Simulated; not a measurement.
**Sn: one candidate structure**

Aim: relax Sn from this start, beta-tungsten (A15) type (Pm-3n, No. 223), and see where it ends.

Computed with an electronic-structure code (DFT PBEsol, scalar-relativistic, plane waves, PAW, unless a step's input says otherwise).

**1. The starting structure**

Symmetry: Pm-3n, No. 223, cubic system. Conventional cell: a = 6.599 Å, b = 6.599 Å, c = 6.599 Å, α = 90.00°, β = 90.00°, γ = 90.00°. Sn (site symmetry m-3) is surrounded by 12 Sn at 3.69 Å. Around Sn (site symmetry -4m2) lie 6 Sn at 3.30 to 3.69 Å.

Coordinates:

```
CELL_PARAMETERS angstrom
6.59940 0.00000 0.00000
0.00000 6.59940 0.00000
0.00000 0.00000 6.59940
ATOMIC_POSITIONS crystal
Sn 0.50000 0.50000 0.50000
Sn 0.00000 0.00000 0.00000
Sn 0.25000 0.00000 0.50000
Sn 0.50000 0.25000 0.00000
Sn 0.50000 0.75000 0.00000
Sn 0.75000 0.00000 0.50000
Sn 0.00000 0.50000 0.75000
Sn 0.00000 0.50000 0.25000
```

**2. Probe: one point at the start**

The input, input.yaml:

```yaml
crystal:
  lattice:
    - [6.5994017204, 0.0, 0.0]
    - [0.0, 6.5994017204, 0.0]
    - [0.0, 0.0, 6.5994017204]
  atoms:
    - { symbol: Sn, position: [0.5, 0.5, 0.5] }
    - { symbol: Sn, position: [0.0, 0.0, 0.0] }
    - { symbol: Sn, position: [0.25, 0.0, 0.5] }
    - { symbol: Sn, position: [0.5, 0.25, 0.0] }
    - { symbol: Sn, position: [0.5, 0.75, 0.0] }
    - { symbol: Sn, position: [0.75, 0.0, 0.5] }
    - { symbol: Sn, position: [0.0, 0.5, 0.75] }
    - { symbol: Sn, position: [0.0, 0.5, 0.25] }
basis:
  ecutwfc: 420
kpoints:
  mp_grid: { grid: [4, 4, 4] }
hamiltonian:
  xc: pbesol
scf:
  occupations: { method: gaussian, width: 0.1 }
  lower_state_search: "off"
output:
  forces: true
  stress: true
  eigenvalues: true
```

Standard output (excerpt; [...] marks lines left out):

```text
Warning: RAYON_NUM_THREADS=1 ignored (pool sized by the plan → 1); use --threads N
[...]
Pseudopotentials: kind: paw
Pseudopotential: Sn, paw, valence charge 14, recommended cutoff 420 eV (normal), Sn.paw
Functional definition: PBEsol
[...]
Crystal: 8 atoms, lattice volume = 287.418 Å³
Basis set: ecut = 420 eV, 5575 PW (Γ), exchange–correlation on 90×90×90 points (8 copies of the dense FFT grid, shifted against one another)
Bands: 68, of which v1, the nominal top of the filled ones, is band 56 counted from 1 (55 counted from 0)
Symmetry: 48 space group operations
Space group: Pm-3n (ITA 223), of the structure as read, at distance tolerance 6.6e-5 Å
k-points: 10 of 64
[...]
SCF iter   1: F=—  HF=-47595.148819 eV  |F-HF|=—  |Δ(HF+E_count)|=         —  Δρ=2.21e-3  dr2=8.00e-3  ethr=1.77e-3  ⟨swp⟩=6.3  Hψ=2622  notcnv=0
[...]
SCF iter   9: F=-47595.140995 eV  HF=-47595.140995 eV  |F-HF|=3.07e-9  |Δ(HF+E_count)|=   1.91e-7  Δρ=1.16e-6  dr2=2.87e-9  ethr=8.93e-11  ⟨swp⟩=9.6  Hψ=2997  notcnv=0
[...]
SCF converged after 9 iterations
Free energy (F): -47595.140995 eV
[...]
E sigma→0 (E₀):  -47595.118827 eV
Entropy (-TS):   -0.044337 eV (-5.542 meV/atom)
Fermi energy:    7.174976 eV
[...]
--- Forces (eV/Å), atoms counted from 1 ---
  atom   1  Sn     0.00000000    -0.00000000    -0.00000000
  atom   2  Sn     0.00000000    -0.00000000    -0.00000000
  atom   3  Sn    -0.00000000    -0.00000000     0.00000000
  atom   4  Sn    -0.00000000     0.00000000     0.00000000
  atom   5  Sn     0.00000000    -0.00000000     0.00000000
  atom   6  Sn     0.00000000     0.00000000     0.00000000
  atom   7  Sn    -0.00000000     0.00000000    -0.00000000
  atom   8  Sn    -0.00000000     0.00000000     0.00000000
[...]
--- Stress (GPa, compression-positive) ---
       -7.569547      -0.000000       0.000000
        0.000000      -7.569547       0.000000
        0.000000       0.000000      -7.569547
  P = ⅓ Tr σ = -7.5695 GPa (-75.695 kbar)
--- Band table (eV; the first three rows and the last of 10) ---
[...]
```

Run time: 5.8 s. Hardware: 1 thread of an x86-64 CPU, shared host; peak memory 0.59 GiB.

From the probe: pressure -7.6 GPa, largest force 0.00 eV/Å, gap on this mesh none (metal). With stress or forces this large, a rough relaxation on a coarse mesh goes ahead of the careful one.

**3. A loose first relaxation**

input.yaml, as its differences from that of step 2:

```diff
@@ -27 +27,6 @@
   eigenvalues: true
+relax:
+  adjacent_minimum: "off"
+  f_tol: 0.04
+  max_steps: 70
+  cell: { stress_tol: 0.4 }
```

Standard output:

```text
Warning: RAYON_NUM_THREADS=1 ignored (pool sized by the plan → 1); use --threads N
Engine: dft, x86_64-unknown-linux-gnu
[... 3 set-up lines as earlier in the session ...]
  exchange = pbesol_x
  correlation = pbesol_c
Crystal: 8 atoms, lattice volume = 287.418 Å³
Basis set: ecut = 420 eV, 5575 PW (Γ), exchange–correlation on 90×90×90 points (8 copies of the dense FFT grid, shifted against one another)
Bands: 68, of which v1, the nominal top of the filled ones, is band 56 counted from 1 (55 counted from 0)
[... 2 set-up lines as earlier in the session ...]
k-points: 10 of 64
Non-local potential: Sn, projectors of the file, l = 0: 2, l = 1: 2, l = 2: 2, l = 3: 2
PAW form: soft (Blöchl's): semilocal exchange-correlation on the pseudo side does not see the compensation charge
PAW frozen core: Sn, regenerated for the run's functional, and the local potential with it (the file was generated under x = pbe(κ = 0.804, μ = 0.2195149727645171), c = pbe(β = 0.06672455060314922))
PAW one-centre angular grid: Sn, 590 points (default); XC on 64 Gauss nodes
Initial density: superposition of atomic densities (neutral atoms: chi_scale 0, normalization atom), corrected by the library's trained network
Initial wavefunctions: pseudopotential atomic-orbital guess
Functional: x = pbesol(κ = 0.804, μ = 0.12345679012345678), c = pbesol(β = 0.046)
SCF iter   1: F=—  HF=-47595.148819 eV  |F-HF|=—  |Δ(HF+E_count)|=         —  Δρ=2.21e-3  dr2=8.00e-3  ethr=1.77e-3  ⟨swp⟩=6.3  Hψ=2622  notcnv=0
preconditioner: auto → Kerker (q_TF=auto, 2.332 Å⁻¹)  [metal: Δε(μ)=0.040 eV  Ē_g=18.322 eV  σ=0.100 eV  W_gap=0.22  n_scr=56 (ndim 8)  ℏωp=23.2 eV  f_vac=0.000  D(μ)=8.88/eV (n_scr^D=80)]
SCF iter   2: F=—  HF=-47595.142003 eV  |F-HF|=—  |Δ(HF+E_count)|=   6.82e-3  Δρ=1.56e-3  dr2=4.10e-3  ethr=7.15e-6  ⟨swp⟩=3.0  Hψ=1419  notcnv=0
SCF iter   3: F=—  HF=-47595.142212 eV  |F-HF|=—  |Δ(HF+E_count)|=   2.09e-4  Δρ=9.62e-4  dr2=1.66e-3  ethr=3.66e-6  ⟨swp⟩=2.0  Hψ=1206  notcnv=0
SCF iter   4: F=—  HF=-47595.141427 eV  |F-HF|=—  |Δ(HF+E_count)|=   7.85e-4  Δρ=5.59e-4  dr2=6.37e-4  ethr=1.48e-6  ⟨swp⟩=2.0  Hψ=1130  notcnv=0
SCF iter   5: F=—  HF=-47595.141059 eV  |F-HF|=—  |Δ(HF+E_count)|=   3.68e-4  Δρ=1.28e-4  dr2=3.66e-5  ethr=5.69e-7  ⟨swp⟩=2.0  Hψ=1206  notcnv=0
SCF iter   6: F=—  HF=-47595.141000 eV  |F-HF|=—  |Δ(HF+E_count)|=   5.87e-5  Δρ=6.23e-5  dr2=8.19e-6  ethr=3.26e-8  ⟨swp⟩=2.0  Hψ=965  notcnv=0
SCF iter   7: F=—  HF=-47595.140997 eV  |F-HF|=—  |Δ(HF+E_count)|=   3.01e-6  Δρ=4.05e-5  dr2=3.13e-6  ethr=7.31e-9  ⟨swp⟩=2.0  Hψ=804  notcnv=0
SCF iter   8: F=—  HF=-47595.140996 eV  |F-HF|=—  |Δ(HF+E_count)|=   1.87e-6  Δρ=1.22e-5  dr2=3.16e-7  ethr=2.79e-9  ⟨swp⟩=2.0  Hψ=1131  notcnv=0
SCF iter   9: F=-47595.140995 eV  HF=-47595.140995 eV  |F-HF|=3.09e-9  |Δ(HF+E_count)|=   1.91e-7  Δρ=1.16e-6  dr2=2.86e-9  ethr=8.93e-11  ⟨swp⟩=9.6  Hψ=2998  notcnv=0
SCF 1 converged in 9 iterations: F = -47595.140995 eV  dr2 = 2.86e-9
relax step   1: F+E_penalty+E_count = -47595.14099540 eV  Δ(F+E_penalty+E_count) = +0.000e0 eV  max|allowed force component| = 1.995e-17 eV/Å  Δτ_max = 0.0000 Å  P = -7.570 GPa  Ω = 287.418 Å³  (9 SCF iters, dr2 threshold 1.00e-7 eV, accepted)
Crystal: 8 atoms, lattice volume = 247.399 Å³
Basis set: ecut = 420 eV, 4945 PW (Γ), exchange–correlation on 90×90×90 points (8 copies of the dense FFT grid, shifted against one another)
Initial density: handed on by an earlier stage of this run
Initial wavefunctions: those handed on with the density
iter 1 solved again at ethr=3.98e-6 eV; its pass at ethr=3.10e-3 eV (dr2=4.46e-3 eV) is discarded
SCF iter   1: F=—  HF=-47596.770071 eV  |F-HF|=—  |Δ(HF+E_count)|=         —  Δρ=1.33e-3  dr2=4.83e-3  ethr=3.98e-6  ⟨swp⟩=2.2  Hψ=4386  notcnv=0
preconditioner: auto → Kerker (q_TF=auto, 2.391 Å⁻¹)  [metal: Δε(μ)=0.095 eV  Ē_g=18.631 eV  σ=0.100 eV  W_gap=0.47  n_scr=56 (ndim 8)  ℏωp=25.0 eV  f_vac=0.000  D(μ)=6.06/eV (n_scr^D=32)]
SCF iter   2: F=—  HF=-47596.769237 eV  |F-HF|=—  |Δ(HF+E_count)|=   8.34e-4  Δρ=8.40e-4  dr2=1.80e-3  ethr=3.98e-6  ⟨swp⟩=2.0  Hψ=1238  notcnv=0
SCF iter   3: F=—  HF=-47596.768958 eV  |F-HF|=—  |Δ(HF+E_count)|=   2.79e-4  Δρ=1.89e-4  dr2=1.26e-4  ethr=1.60e-6  ⟨swp⟩=2.1  Hψ=872  notcnv=0
SCF iter   4: F=—  HF=-47596.768904 eV  |F-HF|=—  |Δ(HF+E_count)|=   5.34e-5  Δρ=4.07e-5  dr2=5.19e-6  ethr=1.12e-7  ⟨swp⟩=2.9  Hψ=1236  notcnv=0
SCF iter   5: F=-47596.768904 eV  HF=-47596.768904 eV  |F-HF|=1.82e-8  |Δ(HF+E_count)|=   5.90e-8  Δρ=7.33e-6  dr2=1.80e-7  ethr=7.14e-10  ⟨swp⟩=7.7  Hψ=2798  notcnv=0
SCF 2 converged in 5 iterations: F = -47596.768904 eV  dr2 = 1.80e-7
relax step   2: F+E_penalty+E_count = -47596.76890433 eV  Δ(F+E_penalty+E_count) = -1.628e0 eV  max|allowed force component| = 2.559e-17 eV/Å  Δτ_max = 0.0000 Å  P = -4.892 GPa  Ω = 247.399 Å³  energy of the carried Pulay correction = +5.071e-3 eV  (5 SCF iters, dr2 threshold 8.00e-7 eV, accepted)
Crystal: 8 atoms, lattice volume = 211.279 Å³
Basis set: ecut = 420 eV, 4139 PW (Γ), exchange–correlation on 90×90×90 points (8 copies of the dense FFT grid, shifted against one another)
iter 1 solved again at ethr=6.90e-6 eV; its pass at ethr=3.10e-3 eV (dr2=7.73e-3 eV) is discarded
SCF iter   1: F=—  HF=-47597.274594 eV  |F-HF|=—  |Δ(HF+E_count)|=         —  Δρ=2.02e-3  dr2=8.22e-3  ethr=6.90e-6  ⟨swp⟩=2.3  Hψ=4604  notcnv=0
preconditioner: auto → Resta (q_TF=auto, 2.454 Å⁻¹)  ε∞=3.0  [insulator: Δε(μ)=0.140 eV  Ē_g=19.042 eV  σ=0.100 eV  W_gap=0.63  n_scr=56 (ndim 8)  ℏωp=27.0 eV  f_vac=0.000  D(μ)=6.96/eV (n_scr^D=56)  ε∞_Penn≈3.0]
SCF iter   2: F=—  HF=-47597.272581 eV  |F-HF|=—  |Δ(HF+E_count)|=   2.01e-3  Δρ=1.16e-3  dr2=2.06e-3  ethr=6.90e-6  ⟨swp⟩=2.6  Hψ=1239  notcnv=0
SCF iter   3: F=—  HF=-47597.272290 eV  |F-HF|=—  |Δ(HF+E_count)|=   2.91e-4  Δρ=2.03e-4  dr2=7.93e-5  ethr=1.84e-6  ⟨swp⟩=2.9  Hψ=1264  notcnv=0
SCF iter   4: F=—  HF=-47597.272255 eV  |F-HF|=—  |Δ(HF+E_count)|=   3.53e-5  Δρ=2.48e-5  dr2=8.81e-7  ethr=7.08e-8  ⟨swp⟩=3.0  Hψ=1350  notcnv=0
SCF iter   5: F=-47597.272255 eV  HF=-47597.272255 eV  |F-HF|=6.26e-10  |Δ(HF+E_count)|=   3.04e-7  Δρ=1.75e-6  dr2=6.19e-9  ethr=7.14e-10  ⟨swp⟩=7.4  Hψ=2717  notcnv=0
SCF 3 converged in 5 iterations: F = -47597.272255 eV  dr2 = 6.19e-9
relax step   3: F+E_penalty+E_count = -47597.27225489 eV  Δ(F+E_penalty+E_count) = -5.034e-1 eV  max|allowed force component| = 6.187e-17 eV/Å  Δτ_max = 0.0000 Å  P = +1.420 GPa  Ω = 211.279 Å³  energy of the carried Pulay correction = +1.099e-2 eV  (5 SCF iters, dr2 threshold 8.00e-7 eV, accepted)
Crystal: 8 atoms, lattice volume = 218.453 Å³
Basis set: ecut = 420 eV, 4337 PW (Γ), exchange–correlation on 90×90×90 points (8 copies of the dense FFT grid, shifted against one another)
iter 1 solved again at ethr=1.49e-7 eV; its pass at ethr=3.10e-3 eV (dr2=1.67e-4 eV) is discarded
SCF iter   1: F=—  HF=-47597.293340 eV  |F-HF|=—  |Δ(HF+E_count)|=         —  Δρ=4.80e-4  dr2=5.11e-4  ethr=1.49e-7  ⟨swp⟩=3.2  Hψ=4094  notcnv=0
eigensolver tolerance schedule calibrated: the retry pair's looser diagonalisation under-reported the residual by θ = 0.67 (0.16/decade); ethr = c·dr2/N_el runs at the constant in force after the calibration composes with the one it found (an armed cap, an earlier calibration), c = 4.1e-2
preconditioner: auto → Kerker (q_TF=auto, 2.441 Å⁻¹)  [metal: Δε(μ)=0.117 eV  Ē_g=19.007 eV  σ=0.100 eV  W_gap=0.48  n_scr=56 (ndim 8)  ℏωp=26.6 eV  f_vac=0.000  D(μ)=7.19/eV (n_scr^D=56)]
SCF iter   2: F=—  HF=-47597.293240 eV  |F-HF|=—  |Δ(HF+E_count)|=   1.00e-4  Δρ=3.05e-4  dr2=1.90e-4  ethr=1.49e-7  ⟨swp⟩=2.0  Hψ=1234  notcnv=0
SCF iter   3: F=—  HF=-47597.293189 eV  |F-HF|=—  |Δ(HF+E_count)|=   5.06e-5  Δρ=5.67e-5  dr2=9.45e-6  ethr=6.95e-8  ⟨swp⟩=2.0  Hψ=1243  notcnv=0
SCF iter   4: F=-47597.293186 eV  HF=-47597.293186 eV  |F-HF|=2.58e-8  |Δ(HF+E_count)|=   3.52e-6  Δρ=1.28e-5  dr2=2.74e-7  ethr=2.93e-10  ⟨swp⟩=6.2  Hψ=3256  notcnv=0
SCF 4 converged in 4 iterations: F = -47597.293186 eV  dr2 = 2.74e-7
relax step   4: F+E_penalty+E_count = -47597.29318575 eV  Δ(F+E_penalty+E_count) = -2.093e-2 eV  max|allowed force component| = 4.539e-17 eV/Å  Δτ_max = 0.0000 Å  P = -0.363 GPa  Ω = 218.453 Å³  energy of the carried Pulay correction = +9.682e-3 eV  (4 SCF iters, dr2 threshold 8.00e-7 eV, accepted)
Initial wavefunctions: pseudopotential atomic-orbital guess (no wavefunctions were taken with the density)
iter 1 solved again at ethr=6.82e-7 eV; its pass at ethr=3.10e-3 eV (dr2=7.64e-4 eV) is discarded
SCF iter   1: F=—  HF=-47597.287087 eV  |F-HF|=—  |Δ(HF+E_count)|=         —  Δρ=1.76e-4  dr2=9.88e-6  ethr=6.82e-7  ⟨swp⟩=3.0  Hψ=4186  notcnv=0
preconditioner: auto → Kerker (q_TF=auto, 2.441 Å⁻¹)  [metal: Δε(μ)=0.118 eV  Ē_g=18.996 eV  σ=0.100 eV  W_gap=0.49  n_scr=56 (ndim 8)  ℏωp=26.6 eV  f_vac=0.000  D(μ)=7.19/eV (n_scr^D=56)]
SCF iter   2: F=—  HF=-47597.287081 eV  |F-HF|=—  |Δ(HF+E_count)|=   6.30e-6  Δρ=9.02e-5  dr2=2.50e-6  ethr=8.82e-9  ⟨swp⟩=2.1  Hψ=1203  notcnv=0
SCF iter   3: F=—  HF=-47597.287085 eV  |F-HF|=—  |Δ(HF+E_count)|=   4.46e-6  Δρ=1.81e-5  dr2=1.93e-7  ethr=2.24e-9  ⟨swp⟩=2.0  Hψ=1207  notcnv=0
SCF iter   4: F=-47597.287085 eV  HF=-47597.287085 eV  |F-HF|=4.07e-10  |Δ(HF+E_count)|=   1.54e-7  Δρ=1.24e-6  dr2=2.05e-9  ethr=4.57e-12  ⟨swp⟩=5.5  Hψ=3073  notcnv=0
SCF 5 converged in 4 iterations: F = -47597.287085 eV  dr2 = 2.05e-9
relax step   5: F+E_penalty+E_count = -47597.28708528 eV  Δ(F+E_penalty+E_count) = +6.100e-3 eV  max|allowed force component| = 3.484e-17 eV/Å  Δτ_max = 0.0000 Å  P = -0.382 GPa  Ω = 218.453 Å³  stress off target by 3.82e-1 GPa  SCF on the basis re-selected at this cell (its energy is not comparable with the rows above)  (4 SCF iters)
basis re-selected at this cell: Δ(F+E_penalty+E_count) = +6.100e-3 eV, ΔP = -0.019 GPa vs the last step (what re-selecting the basis moved, of the pressure what is left beyond the Pulay correction that the steps carried, after the strain that the cell walked since its last selection, with what the two solves' SCF thresholds leave and, on support functions, any second-order correction that the steps lacked; it is no measure of the basis error at this ecutwfc). This SCF's stress stands 3.82e-1 GPa from its target on what of the cell is left free (relax.cell.stress_tol is 4.00e-1 GPa) and its largest allowed force component is 3.48e-17 eV/Å (relax.f_tol is 4.00e-2 eV/Å): within both
SCF converged after 4 iterations
Free energy (F): -47597.287085 eV
Harris-Foulkes:  -47597.287085 eV  (|F-HF|=4.07e-10)
Internal energy: -47597.251157 eV  (E = F + TS)
E sigma→0 (E₀):  -47597.269121 eV
Entropy (-TS):   -0.035928 eV (-4.491 meV/atom)
Fermi energy:    10.659025 eV
--- Per-component energies (eV) ---
  E_band       = -665.156860
  E_kinetic    = 1491.805628
  E_local      = -6675.691412  (includes V_loc(G=0)·N_el)
  E_nonlocal   = -247.469567
  E_hartree    = 4179.253488
  E_xc         = -3038.257952
  E_vxc        = -779.273977  (∫ρ·V_xc dr)
  E_paw        = -32505.661150  (= ΣΔE_a)
  E_vpaw       = -2813.035769  (= ΣTr[D̂ρ^β])
  E_aug_tail   = -0.000003  (compensation charges beyond the density's cutoff)
  E_ewald      = -10803.508906
  E_core_change = 2.278718  (= ΣΔE_core)
  E_smearing   = -0.035928  (= −TS)
  E_closure    = -0.000000  (closes the sum)
  Σ components = -47597.287085   (vs F -47597.287085, Δ=0.00e0)
--- Forces (eV/Å), atoms counted from 1 ---
  atom   1  Sn     0.00000000    -0.00000000    -0.00000000
  atom   2  Sn     0.00000000    -0.00000000    -0.00000000
  atom   3  Sn    -0.00000000    -0.00000000    -0.00000000
  atom   4  Sn    -0.00000000     0.00000000     0.00000000
  atom   5  Sn     0.00000000     0.00000000    -0.00000000
  atom   6  Sn     0.00000000     0.00000000     0.00000000
  atom   7  Sn     0.00000000     0.00000000    -0.00000000
  atom   8  Sn    -0.00000000    -0.00000000     0.00000000
  max |Σ_I F_I| component: 3.47e-17 eV/Å
--- Stress (GPa, compression-positive) ---
       -0.382164      -0.000000       0.000000
       -0.000000      -0.382164      -0.000000
        0.000000      -0.000000      -0.382164
  P = ⅓ Tr σ = -0.3822 GPa (-3.822 kbar)
--- Band table (eV; the first three rows and the last of 10) ---
  k-point 0: bands = ["-10.9845", "-10.9767", "-10.9767", "-10.8550", "-10.8550", "-10.8550", "-10.8195", "-10.8195", "-10.8110", "-10.8110", "-10.8110", "-10.7964", "-10.7791", "-10.7791", "-10.7791", "-10.7676", "-10.7437", "-10.7437", "-10.7437", "-10.7275", "-10.7275", "-10.7275", "-10.7193", "-10.7193", "-10.7193", "-10.7193", "-10.7193", "-10.6968", "-10.6968", "-10.6431", "-10.6431", "-10.6426", "-10.6426", "-10.6426", "-10.6396", "-10.6396", "-10.6396", "-10.5808", "-10.5808", "-10.5808", "-0.4686", "3.0425", "3.0425", "3.2816", "4.6145", "4.6145", "4.6145", "6.1826", "7.7102", "7.7102", "7.9811", "7.9811", "7.9811", "9.1237", "9.1237", "9.1237", "10.2826", "10.2826", "10.2826", "10.5012", "13.0974", "13.0974", "13.0974", "13.5626", "13.5626", "13.5626", "15.8464", "15.8464"]
  k-point 1: bands = ["-10.9810", "-10.9771", "-10.9225", "-10.8634", "-10.8454", "-10.8454", "-10.8315", "-10.8121", "-10.8109", "-10.8109", "-10.8064", "-10.7934", "-10.7804", "-10.7804", "-10.7802", "-10.7668", "-10.7599", "-10.7524", "-10.7524", "-10.7308", "-10.7308", "-10.7282", "-10.7264", "-10.7199", "-10.7132", "-10.7021", "-10.7021", "-10.6859", "-10.6801", "-10.6540", "-10.6540", "-10.6500", "-10.6481", "-10.6481", "-10.6419", "-10.6399", "-10.6391", "-10.6389", "-10.5751", "-10.5751", "-0.2009", "1.8997", "3.2742", "3.4324", "4.8305", "4.8305", "5.1200", "5.4724", "7.3138", "7.3138", "7.3841", "7.6179", "8.8263", "8.8263", "9.2039", "10.5355", "10.6677", "10.6901", "11.3643", "11.3643", "12.1912", "12.1912", "12.3493", "13.3362", "14.4369", "15.2994", "15.2994", "16.0221"]
  k-point 2: bands = ["-10.9786", "-10.9786", "-10.8602", "-10.8602", "-10.8375", "-10.8375", "-10.8124", "-10.8124", "-10.7981", "-10.7981", "-10.7860", "-10.7860", "-10.7833", "-10.7833", "-10.7712", "-10.7712", "-10.7679", "-10.7679", "-10.7537", "-10.7537", "-10.7469", "-10.7469", "-10.7300", "-10.7300", "-10.7150", "-10.7150", "-10.6864", "-10.6864", "-10.6677", "-10.6677", "-10.6665", "-10.6665", "-10.6586", "-10.6586", "-10.6482", "-10.6482", "-10.6407", "-10.6407", "-10.5698", "-10.5698", "0.6007", "0.6007", "3.7955", "3.7955", "4.5448", "4.5448", "5.1679", "5.1679", "6.5695", "6.5695", "8.2382", "8.2382", "9.0250", "9.0250", "10.0417", "10.0417", "10.7596", "10.7596", "11.2679", "11.2679", "12.9028", "12.9028", "13.8008", "13.8008", "13.9076", "13.9076", "15.4375", "15.4375"]
  k-point 9: bands = ["-10.8181", "-10.8181", "-10.8181", "-10.8181", "-10.8147", "-10.8147", "-10.8147", "-10.8147", "-10.8147", "-10.8147", "-10.7922", "-10.7922", "-10.7922", "-10.7922", "-10.7922", "-10.7922", "-10.7453", "-10.7453", "-10.7434", "-10.7434", "-10.7434", "-10.7434", "-10.7434", "-10.7434", "-10.7407", "-10.7407", "-10.7407", "-10.7407", "-10.7407", "-10.7407", "-10.6483", "-10.6483", "-10.6483", "-10.6483", "-10.6483", "-10.6483", "-10.6404", "-10.6404", "-10.6404", "-10.6404", "2.6912", "2.6912", "2.6912", "2.6912", "2.6912", "2.6912", "2.7937", "2.7937", "10.7350", "10.7350", "10.7350", "10.7350", "10.7350", "10.7350", "11.2270", "11.2270", "12.3662", "12.3662", "12.3662", "12.3662", "12.3662", "12.3662", "12.3722", "12.3722", "12.3722", "12.3722", "12.8902", "12.8902"]
--- Relaxed structure (4 steps of the walk, 4 accepted, 1 SCFs on fresh bases) ---
  F+E_penalty+E_count = -47597.28708528 eV   max|allowed force component| = 3.484e-17 eV/Å   (the final SCF, on the basis selected at the relaxed cell)
  cell:  # Å, volume = 218.4526 Å³
    - [6.022623625183979, -3.723464559148656e-33, -5.135813185032629e-34]
    - [-6.355568816477878e-33, 6.022623625183978, 1.2839532962581572e-34]
    - [2.182720603638867e-33, -3.8518598887744713e-34, 6.022623625183978]
  atoms:
    - { symbol: Sn, position: [0.5, 0.49999999999999994, 0.49999999999999994] }
    - { symbol: Sn, position: [-1.1749359308155666e-34, -2.735943952739994e-36, 1.6415663716439997e-35] }
    - { symbol: Sn, position: [0.25, -1.8026830710831332e-34, 0.49999999999999994] }
    - { symbol: Sn, position: [0.5, 0.24999999999999997, -3.1007364797719985e-35] }
    - { symbol: Sn, position: [0.5, 0.75, -4.5599065878999997e-35] }
    - { symbol: Sn, position: [0.75, -2.0701975909066006e-34, 0.49999999999999994] }
    - { symbol: Sn, position: [-1.8619618567258335e-34, 0.49999999999999994, 0.75] }
    - { symbol: Sn, position: [-2.257153761010501e-34, 0.49999999999999994, 0.24999999999999997] }
```

Run time: 41 s. Hardware: 1 thread of an x86-64 CPU, shared host; peak memory 0.6 GiB.

Step by step:

```
step  energy from step 1 (eV/cell)  largest force component (eV/Å)  pressure (GPa)  volume (Å³)
   1                        0.0000                          0.0000           -7.57       287.42
   2                       -1.6279                          0.0000           -4.89       247.40
   3                       -2.1313                          0.0000            1.42       211.28
   4                       -2.1522                          0.0000           -0.36       218.45
   5                       -2.1461                          0.0000           -0.38       218.45
```

Step 1 is the start. Step 5 repeats the geometry before it on a plane-wave basis chosen anew for that cell, so its energy need not be comparable with the rows above.

|  | before | after | change |
| --- | --- | --- | --- |
| a (Å) | 6.599 | 6.023 | -8.7 % |
| b (Å) | 6.599 | 6.023 | -8.7 % |
| c (Å) | 6.599 | 6.023 | -8.7 % |
| volume (Å³/atom) | 35.93 | 27.31 | -24.0 % |
| shortest distance (Å) | 3.300 | 3.011 | -8.7 % |
| space group (0.01 Å) | Pm-3n | Pm-3n | same |

The run keeps the 48 symmetry operations of the start, so it could not have lowered the symmetry.

(Continued in part 2 of 2.)
